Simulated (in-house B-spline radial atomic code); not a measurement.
# Ds⁴⁺: binding energies from hole states

How tightly is each shell of Ds⁴⁺ bound, and how much do the other electrons relax when one leaves?

Method: Dirac-Hartree-Fock, average of configuration, Fermi nucleus, basis-set limit. Code: in-house B-spline radial atomic code version 1.

### 1 What is computed

```
element       : darmstadtium (Z = 110)
charge        : +4
electrons     : 106
configuration : [Rn] 5f14 6d5 7s1
Hamiltonian   : Dirac-Coulomb
nucleus       : Fermi, rms radius 6.052 fm
```

The outer shells:

[Rn] 5f14 6d5 7s1
```
[Rn] core
5f [↑↓][↑↓][↑↓][↑↓][↑↓][↑↓][↑↓]
6d [↑ ][↑ ][↑ ][↑ ][↑ ]
7s [↑ ]
```

The boxes draw the filling by Hund's rule, which heavy ions in jj coupling don't follow; these runs average over all states of the configuration.

The configuration is taken from the isoelectronic series, and need not be the lowest at this charge.

Settings of the run:

```ini
Z = 110
electrons = 106.0
configuration = [Rn] 5f14 6d5 7s1
hamiltonian = dirac
method = hf
spin_polarised = False
nucleus = fermi
rms_radius = 6.0522139476378785
mass_number = 282
atomic_mass = 282.166174
speed_of_light = 137.035999084
```

This reference run was done before. Its total energy is -45032.653471 hartree, and its levels are (the highest eight at most):

```tsv
orbital	occupation	energy (eV)	<r> (bohr)
6s1/2	2	-184.88	0.9834
6p1/2	2	-144.44	1.050
5f5/2	6	-122.03	0.7394
5f7/2	8	-116.44	0.7570
6p3/2	4	-104.01	1.267
6d3/2	2	-57.490	1.579
6d5/2	3	-54.481	1.662
7s1/2	1	-50.112	2.197
```

### 2 The 3d3/2 hole

In configurations, a minus sign after the shell means j = l − 1/2 and a plus sign j = l + 1/2; the count of electrons follows.

Settings: those of step 1 with these lines changed.

```diff
@@ -1,4 +1,4 @@
 Z = 110
-electrons = 106.0
-configuration = [Rn] 5f14 6d5 7s1
+electrons = 105.0
+configuration = 1s2 2s2 2p6 3s2 3p6 3d-3 3d+6 4s2 4p6 4d10 4f14 5s2 5p6 5d10 5f14 6s2 6p6 6d5 7s1
 hamiltonian = dirac
```

The program writes no log. Results of the run, from its result record (rounded, main fields):

```text
status: converged
iterations: 10
energy [hartree]: {"total": -44799.0826965, "kinetic": 62673.7524253, "nuclear": -122550.928016, "coulomb": 15714.6563701, "exact_exchange": -636.56347614}
breit [hartree]: {"gaunt": 81.80422, "retardation": -8.318572, "frequency_dependence": -2.357878}
qed [hartree]: {"self_energy": 78.6951, "uehling": -27.09613, "wichmann_kroll": 1.694745}
recoil [hartree]: 0.04370109
total_with_corrections [hartree]: -44674.6175062
orbitals [hartree, bohr; first row names the columns]:
  - ["name", "occ", "eps", "<r>"]
  - ["1s1/2", 2.0, -6742.3902, 0.010168]
  - ["2s1/2", 2.0, -1372.6758, 0.041692]
  - ["2p1/2", 2.0, -1333.804, 0.032569]
  - ["2p3/2", 4.0, -974.03803, 0.045553]
  - ["3s1/2", 2.0, -373.78005, 0.10996]
  - ["3p1/2", 2.0, -355.14848, 0.10191]
  - ["3p3/2", 4.0, -267.85459, 0.12481]
  - ["3d3/2", 3.0, -240.13256, 0.10704]
  - ["3d5/2", 6.0, -224.89992, 0.1128]
  - ["4s1/2", 2.0, -109.99186, 0.23549]
  - ["4p1/2", 2.0, -101.10976, 0.23118]
  - ["4p3/2", 4.0, -75.868549, 0.2722]
  - ["4d3/2", 4.0, -62.070087, 0.26323]
  - ["4d5/2", 6.0, -57.95305, 0.27462]
  - ["4f5/2", 6.0, -39.8184, 0.25362]
  - ["4f7/2", 8.0, -38.694733, 0.25839]
  - ["5s1/2", 2.0, -30.636774, 0.46949]
  - ["5p1/2", 2.0, -26.633487, 0.47811]
  - ["5p3/2", 4.0, -19.532823, 0.55825]
  - ["5d3/2", 4.0, -13.604709, 0.5924]
  - ["5d5/2", 6.0, -12.569983, 0.61677]
  - ["5f5/2", 6.0, -5.445062, 0.7161]
  - ["5f7/2", 8.0, -5.2420354, 0.73112]
  - ["6s1/2", 2.0, -7.5846235, 0.96696]
  - ["6p1/2", 2.0, -6.0657385, 1.028]
  - ["6p3/2", 4.0, -4.5009785, 1.2323]
  - ["6d3/2", 2.0, -2.7064051, 1.4977]
  - ["6d5/2", 3.0, -2.5791813, 1.5699]
  - ["7s1/2", 1.0, -2.3084346, 2.0842]
sum_r [bohr^k]: {"-1": 1114.84, "1": 49.63598, "2": 47.26192}
energy_minus_base [hartree]: 233.570775
energy_minus_base_with_corrections [hartree]: 232.942087
```

Wall time 2 s (1 thread, shared host).

energy_minus_base is the energy less that of the reference run.

### 3 The 3d5/2 hole

Settings of the run:

```ini
Z = 110
electrons = 105.0
configuration = 1s2 2s2 2p6 3s2 3p6 3d-4 3d+5 4s2 4p6 4d10 4f14 5s2 5p6 5d10 5f14 6s2 6p6 6d5 7s1
hamiltonian = dirac
method = hf
spin_polarised = False
nucleus = fermi
rms_radius = 6.0522139476378785
mass_number = 282
atomic_mass = 282.166174
speed_of_light = 137.035999084
```

From the record:

```text
status: converged
iterations: 10
energy [hartree]: {"total": -44814.1855022, "kinetic": 62720.2605332, "nuclear": -122620.897158, "coulomb": 15723.4999815, "exact_exchange": -637.048858578}
breit [hartree]: {"gaunt": 82.02188, "retardation": -8.322827, "frequency_dependence": -2.346967}
qed [hartree]: {"self_energy": 78.66021, "uehling": -27.0944, "wichmann_kroll": 1.694646}
recoil [hartree]: 0.04365294
total_with_corrections [hartree]: -44689.5293091
orbitals [hartree, bohr; first row names the columns]:
  - ["name", "occ", "eps", "<r>"]
  - ["1s1/2", 2.0, -6741.7402, 0.010168]
  - ["2s1/2", 2.0, -1372.1617, 0.041696]
  - ["2p1/2", 2.0, -1333.4831, 0.032582]
  - ["2p3/2", 4.0, -973.34974, 0.045551]
  - ["3s1/2", 2.0, -373.61561, 0.10999]
  - ["3p1/2", 2.0, -355.56278, 0.10192]
  - ["3p3/2", 4.0, -267.49471, 0.12488]
  - ["3d3/2", 4.0, -240.06699, 0.10656]
  - ["3d5/2", 5.0, -224.6672, 0.1134]
  - ["4s1/2", 2.0, -109.96525, 0.23554]
  - ["4p1/2", 2.0, -101.12847, 0.23117]
  - ["4p3/2", 4.0, -75.831229, 0.27228]
  - ["4d3/2", 4.0, -62.144048, 0.26352]
  - ["4d5/2", 6.0, -57.873174, 0.27439]
  - ["4f5/2", 6.0, -39.934415, 0.25323]
  - ["4f7/2", 8.0, -38.606106, 0.25879]
  - ["5s1/2", 2.0, -30.632366, 0.46955]
  - ["5p1/2", 2.0, -26.639445, 0.4781]
  - ["5p3/2", 4.0, -19.52501, 0.55839]
  - ["5d3/2", 4.0, -13.621929, 0.59213]
  - ["5d5/2", 6.0, -12.554164, 0.61717]
  - ["5f5/2", 6.0, -5.4655675, 0.71483]
  - ["5f7/2", 8.0, -5.229208, 0.73215]
  - ["6s1/2", 2.0, -7.5842194, 0.96703]
  - ["6p1/2", 2.0, -6.0668238, 1.0279]
  - ["6p3/2", 4.0, -4.4999243, 1.2326]
  - ["6d3/2", 2.0, -2.7086663, 1.4968]
  - ["6d5/2", 3.0, -2.5773234, 1.5709]
  - ["7s1/2", 1.0, -2.3084283, 2.0842]
sum_r [bohr^k]: {"-1": 1115.476, "1": 49.6375, "2": 47.2732}
energy_minus_base [hartree]: 218.467969
energy_minus_base_with_corrections [hartree]: 218.030284
```

Wall time 1.9 s (1 thread, shared host).

### 4 The 4s hole

Settings of the run:

```ini
Z = 110
electrons = 105.0
configuration = 1s2 2s2 2p6 3s2 3p6 3d10 4s1 4p6 4d10 4f14 5s2 5p6 5d10 5f14 6s2 6p6 6d5 7s1
hamiltonian = dirac
method = hf
spin_polarised = False
nucleus = fermi
rms_radius = 6.0522139476378785
mass_number = 282
atomic_mass = 282.166174
speed_of_light = 137.035999084
```

From the record:

```text
status: converged
iterations: 11
energy [hartree]: {"total": -44926.0397856, "kinetic": 62717.7077185, "nuclear": -122810.561418, "coulomb": 15807.4600048, "exact_exchange": -640.646090649}
breit [hartree]: {"gaunt": 82.27108, "retardation": -8.368989, "frequency_dependence": -2.360509}
qed [hartree]: {"self_energy": 78.29518, "uehling": -26.94974, "wichmann_kroll": 1.686397}
recoil [hartree]: 0.043154
total_with_corrections [hartree]: -44801.423217
orbitals [hartree, bohr; first row names the columns]:
  - ["name", "occ", "eps", "<r>"]
  - ["1s1/2", 2.0, -6738.8376, 0.010168]
  - ["2s1/2", 2.0, -1368.8015, 0.041707]
  - ["2p1/2", 2.0, -1330.1647, 0.032582]
  - ["2p3/2", 4.0, -970.21165, 0.045572]
  - ["3s1/2", 2.0, -371.5044, 0.11028]
  - ["3p1/2", 2.0, -353.25721, 0.10214]
  - ["3p3/2", 4.0, -265.9275, 0.12516]
  - ["3d3/2", 4.0, -237.74918, 0.10694]
  - ["3d5/2", 6.0, -222.55363, 0.11328]
  - ["4s1/2", 1.0, -109.53085, 0.23764]
  - ["4p1/2", 2.0, -100.28589, 0.23206]
  - ["4p3/2", 4.0, -75.253725, 0.27346]
  - ["4d3/2", 4.0, -61.659044, 0.26487]
  - ["4d5/2", 6.0, -57.494251, 0.27609]
  - ["4f5/2", 6.0, -39.528843, 0.25518]
  - ["4f7/2", 8.0, -38.320551, 0.26037]
  - ["5s1/2", 2.0, -30.52206, 0.47027]
  - ["5p1/2", 2.0, -26.569114, 0.47923]
  - ["5p3/2", 4.0, -19.474065, 0.55961]
  - ["5d3/2", 4.0, -13.575343, 0.59387]
  - ["5d5/2", 6.0, -12.524418, 0.61868]
  - ["5f5/2", 6.0, -5.4462165, 0.71754]
  - ["5f7/2", 8.0, -5.2270613, 0.73375]
  - ["6s1/2", 2.0, -7.5700213, 0.96881]
  - ["6p1/2", 2.0, -6.0607715, 1.0293]
  - ["6p3/2", 4.0, -4.4941955, 1.2343]
  - ["6d3/2", 2.0, -2.7045012, 1.4995]
  - ["6d5/2", 3.0, -2.5749782, 1.5729]
  - ["7s1/2", 1.0, -2.3706645, 2.085]
sum_r [bohr^k]: {"-1": 1117.195, "1": 49.64617, "2": 47.41523}
energy_minus_base [hartree]: 106.613686
energy_minus_base_with_corrections [hartree]: 106.136376
```

Run time: 1.9 s. Hardware: 1 thread, shared host.

### 5 The 4p1/2 hole

Settings of the run:

```ini
Z = 110
electrons = 105.0
configuration = 1s2 2s2 2p6 3s2 3p6 3d10 4s2 4p-1 4p+4 4d10 4f14 5s2 5p6 5d10 5f14 6s2 6p6 6d5 7s1
hamiltonian = dirac
method = hf
spin_polarised = False
nucleus = fermi
rms_radius = 6.0522139476378785
mass_number = 282
atomic_mass = 282.166174
speed_of_light = 137.035999084
```

From the record:

```text
status: converged
iterations: 9
energy [hartree]: {"total": -44934.9672562, "kinetic": 62729.7395328, "nuclear": -122827.633543, "coulomb": 15804.0117306, "exact_exchange": -641.08497696}
breit [hartree]: {"gaunt": 82.09951, "retardation": -8.361572, "frequency_dependence": -2.371811}
qed [hartree]: {"self_energy": 78.56085, "uehling": -27.04442, "wichmann_kroll": 1.691006}
recoil [hartree]: 0.04360146
total_with_corrections [hartree]: -44810.3500871
orbitals [hartree, bohr; first row names the columns]:
  - ["name", "occ", "eps", "<r>"]
  - ["1s1/2", 2.0, -6739.2681, 0.010167]
  - ["2s1/2", 2.0, -1369.0503, 0.0417]
  - ["2p1/2", 2.0, -1330.2116, 0.032585]
  - ["2p3/2", 4.0, -970.37126, 0.04557]
  - ["3s1/2", 2.0, -371.70068, 0.11018]
  - ["3p1/2", 2.0, -353.17914, 0.10223]
  - ["3p3/2", 4.0, -266.01743, 0.12517]
  - ["3d3/2", 4.0, -237.77692, 0.10692]
  - ["3d5/2", 6.0, -222.62585, 0.11327]
  - ["4s1/2", 2.0, -109.19624, 0.23631]
  - ["4p1/2", 1.0, -100.72266, 0.23277]
  - ["4p3/2", 4.0, -75.465111, 0.27322]
  - ["4d3/2", 4.0, -61.468603, 0.26506]
  - ["4d5/2", 6.0, -57.576138, 0.27595]
  - ["4f5/2", 6.0, -39.472922, 0.25518]
  - ["4f7/2", 8.0, -38.363491, 0.26028]
  - ["5s1/2", 2.0, -30.568959, 0.47046]
  - ["5p1/2", 2.0, -26.518546, 0.479]
  - ["5p3/2", 4.0, -19.49254, 0.55942]
  - ["5d3/2", 4.0, -13.560674, 0.59404]
  - ["5d5/2", 6.0, -12.531348, 0.61853]
  - ["5f5/2", 6.0, -5.4431537, 0.71765]
  - ["5f7/2", 8.0, -5.2285676, 0.7336]
  - ["6s1/2", 2.0, -7.5788676, 0.96806]
  - ["6p1/2", 2.0, -6.0510714, 1.0301]
  - ["6p3/2", 4.0, -4.4970854, 1.2338]
  - ["6d3/2", 2.0, -2.7026097, 1.5002]
  - ["6d5/2", 3.0, -2.5755814, 1.5725]
  - ["7s1/2", 1.0, -2.3073143, 2.0855]
sum_r [bohr^k]: {"-1": 1117.354, "1": 49.64514, "2": 47.40747}
energy_minus_base [hartree]: 97.6862153
energy_minus_base_with_corrections [hartree]: 97.2095063
```

Run time: 1.7 s. Hardware: 1 thread, shared host.

### 6 The 4p3/2 hole

Settings of the run:

```ini
Z = 110
electrons = 105.0
configuration = 1s2 2s2 2p6 3s2 3p6 3d10 4s2 4p-2 4p+3 4d10 4f14 5s2 5p6 5d10 5f14 6s2 6p6 6d5 7s1
hamiltonian = dirac
method = hf
spin_polarised = False
nucleus = fermi
rms_radius = 6.0522139476378785
mass_number = 282
atomic_mass = 282.166174
speed_of_light = 137.035999084
```

From the record:

```text
status: converged
iterations: 9
energy [hartree]: {"total": -44959.7376462, "kinetic": 62841.2288986, "nuclear": -122981.699606, "coulomb": 15823.1175515, "exact_exchange": -642.384490711}
breit [hartree]: {"gaunt": 82.33865, "retardation": -8.365605, "frequency_dependence": -2.32147}
qed [hartree]: {"self_energy": 78.6002, "uehling": -27.08394, "wichmann_kroll": 1.693913}
recoil [hartree]: 0.0432745
total_with_corrections [hartree]: -44834.832622
orbitals [hartree, bohr; first row names the columns]:
  - ["name", "occ", "eps", "<r>"]
  - ["1s1/2", 2.0, -6738.272, 0.010168]
  - ["2s1/2", 2.0, -1368.4868, 0.041704]
  - ["2p1/2", 2.0, -1329.7667, 0.032583]
  - ["2p3/2", 4.0, -969.79725, 0.045577]
  - ["3s1/2", 2.0, -371.28273, 0.11021]
  - ["3p1/2", 2.0, -352.94407, 0.10215]
  - ["3p3/2", 4.0, -265.5791, 0.12532]
  - ["3d3/2", 4.0, -237.4269, 0.10696]
  - ["3d5/2", 6.0, -222.22072, 0.11331]
  - ["4s1/2", 2.0, -109.05675, 0.23632]
  - ["4p1/2", 2.0, -100.3556, 0.23214]
  - ["4p3/2", 3.0, -75.371541, 0.27438]
  - ["4d3/2", 4.0, -61.571837, 0.26507]
  - ["4d5/2", 6.0, -57.28947, 0.27634]
  - ["4f5/2", 6.0, -39.38984, 0.25563]
  - ["4f7/2", 8.0, -38.147988, 0.26081]
  - ["5s1/2", 2.0, -30.539393, 0.47091]
  - ["5p1/2", 2.0, -26.556432, 0.47955]
  - ["5p3/2", 4.0, -19.457512, 0.55921]
  - ["5d3/2", 4.0, -13.570129, 0.59425]
  - ["5d5/2", 6.0, -12.515072, 0.61914]
  - ["5f5/2", 6.0, -5.4403529, 0.71832]
  - ["5f7/2", 8.0, -5.2201055, 0.73465]
  - ["6s1/2", 2.0, -7.5767482, 0.96838]
  - ["6p1/2", 2.0, -6.0606445, 1.0295]
  - ["6p3/2", 4.0, -4.4920925, 1.2348]
  - ["6d3/2", 2.0, -2.7041412, 1.4998]
  - ["6d5/2", 3.0, -2.5741001, 1.5736]
  - ["7s1/2", 1.0, -2.3069642, 2.0859]
sum_r [bohr^k]: {"-1": 1118.755, "1": 49.64139, "2": 47.44159}
energy_minus_base [hartree]: 72.9158253
energy_minus_base_with_corrections [hartree]: 72.7269714
```

Wall time 1.7 s (1 thread, shared host).

### 7 The 4d3/2 hole

Settings of the run:

```ini
Z = 110
electrons = 105.0
configuration = 1s2 2s2 2p6 3s2 3p6 3d10 4s2 4p6 4d-3 4d+6 4f14 5s2 5p6 5d10 5f14 6s2 6p6 6d5 7s1
hamiltonian = dirac
method = hf
spin_polarised = False
nucleus = fermi
rms_radius = 6.0522139476378785
mass_number = 282
atomic_mass = 282.166174
speed_of_light = 137.035999084
```

From the record:

```text
status: converged
iterations: 9
energy [hartree]: {"total": -44973.5824753, "kinetic": 62857.2827368, "nuclear": -123007.846369, "coulomb": 15820.072301, "exact_exchange": -643.091144252}
breit [hartree]: {"gaunt": 82.41477, "retardation": -8.388804, "frequency_dependence": -2.355656}
qed [hartree]: {"self_energy": 78.65381, "uehling": -27.08421, "wichmann_kroll": 1.694009}
recoil [hartree]: 0.04334602
total_with_corrections [hartree]: -44848.6052187
orbitals [hartree, bohr; first row names the columns]:
  - ["name", "occ", "eps", "<r>"]
  - ["1s1/2", 2.0, -6738.1185, 0.010168]
  - ["2s1/2", 2.0, -1368.5787, 0.041704]
  - ["2p1/2", 2.0, -1329.7385, 0.032584]
  - ["2p3/2", 4.0, -969.95106, 0.045575]
  - ["3s1/2", 2.0, -371.40994, 0.1102]
  - ["3p1/2", 2.0, -353.01189, 0.10215]
  - ["3p3/2", 4.0, -265.73358, 0.1252]
  - ["3d3/2", 4.0, -237.43749, 0.10707]
  - ["3d5/2", 6.0, -222.34732, 0.11329]
  - ["4s1/2", 2.0, -109.27781, 0.23635]
  - ["4p1/2", 2.0, -100.17818, 0.2321]
  - ["4p3/2", 4.0, -75.389824, 0.27336]
  - ["4d3/2", 3.0, -61.60581, 0.26611]
  - ["4d5/2", 6.0, -57.486129, 0.27619]
  - ["4f5/2", 6.0, -39.274386, 0.25548]
  - ["4f7/2", 8.0, -38.237517, 0.26071]
  - ["5s1/2", 2.0, -30.558724, 0.4707]
  - ["5p1/2", 2.0, -26.53924, 0.47965]
  - ["5p3/2", 4.0, -19.48646, 0.55969]
  - ["5d3/2", 4.0, -13.542288, 0.59366]
  - ["5d5/2", 6.0, -12.525748, 0.61887]
  - ["5f5/2", 6.0, -5.4358731, 0.71852]
  - ["5f7/2", 8.0, -5.2232817, 0.73431]
  - ["6s1/2", 2.0, -7.5795095, 0.96815]
  - ["6p1/2", 2.0, -6.0579079, 1.0297]
  - ["6p3/2", 4.0, -4.4966829, 1.234]
  - ["6d3/2", 2.0, -2.7003514, 1.5014]
  - ["6d5/2", 3.0, -2.5750891, 1.5729]
  - ["7s1/2", 1.0, -2.3073865, 2.0855]
sum_r [bohr^k]: {"-1": 1118.993, "1": 49.6409, "2": 47.43197}
energy_minus_base [hartree]: 59.0709962
energy_minus_base_with_corrections [hartree]: 58.9543746
```

It took 1.9 s on 1 thread, shared host.

### 8 The 4d5/2 hole

Settings of the run:

```ini
Z = 110
electrons = 105.0
configuration = 1s2 2s2 2p6 3s2 3p6 3d10 4s2 4p6 4d-4 4d+5 4f14 5s2 5p6 5d10 5f14 6s2 6p6 6d5 7s1
hamiltonian = dirac
method = hf
spin_polarised = False
nucleus = fermi
rms_radius = 6.0522139476378785
mass_number = 282
atomic_mass = 282.166174
speed_of_light = 137.035999084
```

From the record:

```text
status: converged
iterations: 9
energy [hartree]: {"total": -44977.6718367, "kinetic": 62869.9588197, "nuclear": -123029.102534, "coulomb": 15824.8344691, "exact_exchange": -643.362591754}
breit [hartree]: {"gaunt": 82.47022, "retardation": -8.389435, "frequency_dependence": -2.352438}
qed [hartree]: {"self_energy": 78.64462, "uehling": -27.0837, "wichmann_kroll": 1.69398}
recoil [hartree]: 0.04333626
total_with_corrections [hartree]: -44852.6452496
orbitals [hartree, bohr; first row names the columns]:
  - ["name", "occ", "eps", "<r>"]
  - ["1s1/2", 2.0, -6737.9213, 0.010168]
  - ["2s1/2", 2.0, -1368.4209, 0.041705]
  - ["2p1/2", 2.0, -1329.6315, 0.032586]
  - ["2p3/2", 4.0, -969.75151, 0.045576]
  - ["3s1/2", 2.0, -371.31505, 0.1102]
  - ["3p1/2", 2.0, -352.94488, 0.10215]
  - ["3p3/2", 4.0, -265.63173, 0.1252]
  - ["3d3/2", 4.0, -237.44631, 0.10696]
  - ["3d5/2", 6.0, -222.19214, 0.11342]
  - ["4s1/2", 2.0, -109.23355, 0.23638]
  - ["4p1/2", 2.0, -100.40377, 0.23217]
  - ["4p3/2", 4.0, -75.227792, 0.27346]
  - ["4d3/2", 4.0, -61.606244, 0.26507]
  - ["4d5/2", 5.0, -57.42582, 0.27748]
  - ["4f5/2", 6.0, -39.390919, 0.25564]
  - ["4f7/2", 8.0, -38.083401, 0.26079]
  - ["5s1/2", 2.0, -30.55066, 0.4708]
  - ["5p1/2", 2.0, -26.559469, 0.47952]
  - ["5p3/2", 4.0, -19.474373, 0.5599]
  - ["5d3/2", 4.0, -13.571808, 0.59424]
  - ["5d5/2", 6.0, -12.504109, 0.61828]
  - ["5f5/2", 6.0, -5.4405107, 0.71834]
  - ["5f7/2", 8.0, -5.2177152, 0.73486]
  - ["6s1/2", 2.0, -7.5791505, 0.96823]
  - ["6p1/2", 2.0, -6.0613672, 1.0294]
  - ["6p3/2", 4.0, -4.4951083, 1.2343]
  - ["6d3/2", 2.0, -2.7042838, 1.4998]
  - ["6d5/2", 3.0, -2.5724179, 1.5743]
  - ["7s1/2", 1.0, -2.3073617, 2.0856]
sum_r [bohr^k]: {"-1": 1119.186, "1": 49.64043, "2": 47.44289}
energy_minus_base [hartree]: 54.9816348
energy_minus_base_with_corrections [hartree]: 54.9143438
```

Wall time 1.7 s (1 thread, shared host).

Radial density 4πr²n(r) and radial functions P(r) = rR(r):

```tsv
r (bohr)	4πr²n	4d5/2	6d5/2	7s1/2
0.00138	89.67	0.0002	0.0000	0.0728
0.00217	130.7	0.0007	0.0001	0.0836
0.00341	172.0	0.0024	0.0005	0.0868
0.00536	195.5	0.0084	0.0016	0.0737
0.00841	185.6	0.0278	0.0053	0.0334
0.0132	164.7	0.0862	0.0165	-0.0372
0.0207	188.7	0.2424	0.0464	-0.1098
0.0325	221.9	0.5868	0.1113	-0.1060
0.0511	185.0	1.1056	0.2052	0.0412
0.0802	216.2	1.3032	0.2233	0.1723
0.126	181.4	0.2393	-0.0129	-0.0342
0.198	169.8	-1.6771	-0.3161	-0.2230
0.310	105.8	-1.9673	-0.0187	0.2071
0.487	72.40	-0.6935	0.4813	0.1292
0.765	44.33	-0.0725	-0.0709	-0.4741
1.20	17.33	-0.0042	-0.8721	0.1370
1.89	4.539	-0.0005	-0.7348	0.8463
2.96	0.4223	-0.0001	-0.2110	0.4594
4.65	0.003647	0.0000	-0.0147	0.0525
7.30	5.324e-07	0.0000	-0.0001	0.0007
```

On the record's full grid the radial density has clear maxima near r = 0.0054, 0.033, 0.10, 0.20 bohr.

### 9 What the holes cost

| hole | ΔSCF (eV) | with Breit, QED, recoil (eV) | −ε of the parent (eV) | −ε less ΔSCF (eV) |
| --- | --- | --- | --- | --- |
| 3d3/2 | 6355.78 | 6338.68 | 6400.02 | 44.24 |
| 3d5/2 | 5944.82 | 5932.91 | 5987.24 | 42.42 |
| 4s | 2901.11 | 2888.12 | 2923.25 | 22.15 |
| 4p1/2 | 2658.18 | 2645.21 | 2680.78 | 22.60 |
| 4p3/2 | 1984.14 | 1979.00 | 2003.42 | 19.28 |
| 4d3/2 | 1607.40 | 1604.23 | 1627.39 | 19.99 |
| 4d5/2 | 1496.13 | 1494.30 | 1515.26 | 19.13 |

Koopmans' values overshoot, as they freeze the orbitals; relaxation lowers the cost by 44.2 eV for 3d3/2 and 19.13 eV for 4d5/2. The spin-orbit splitting of the 3d hole is 405.77 eV with those corrections. Two partly filled shells share a symmetry and can mix in the average, which may lower the energy, in these hole states: 3d3/2; 3d5/2; 4s; 4d3/2; 4d5/2. Values are for the free ion, measured from the vacuum level.
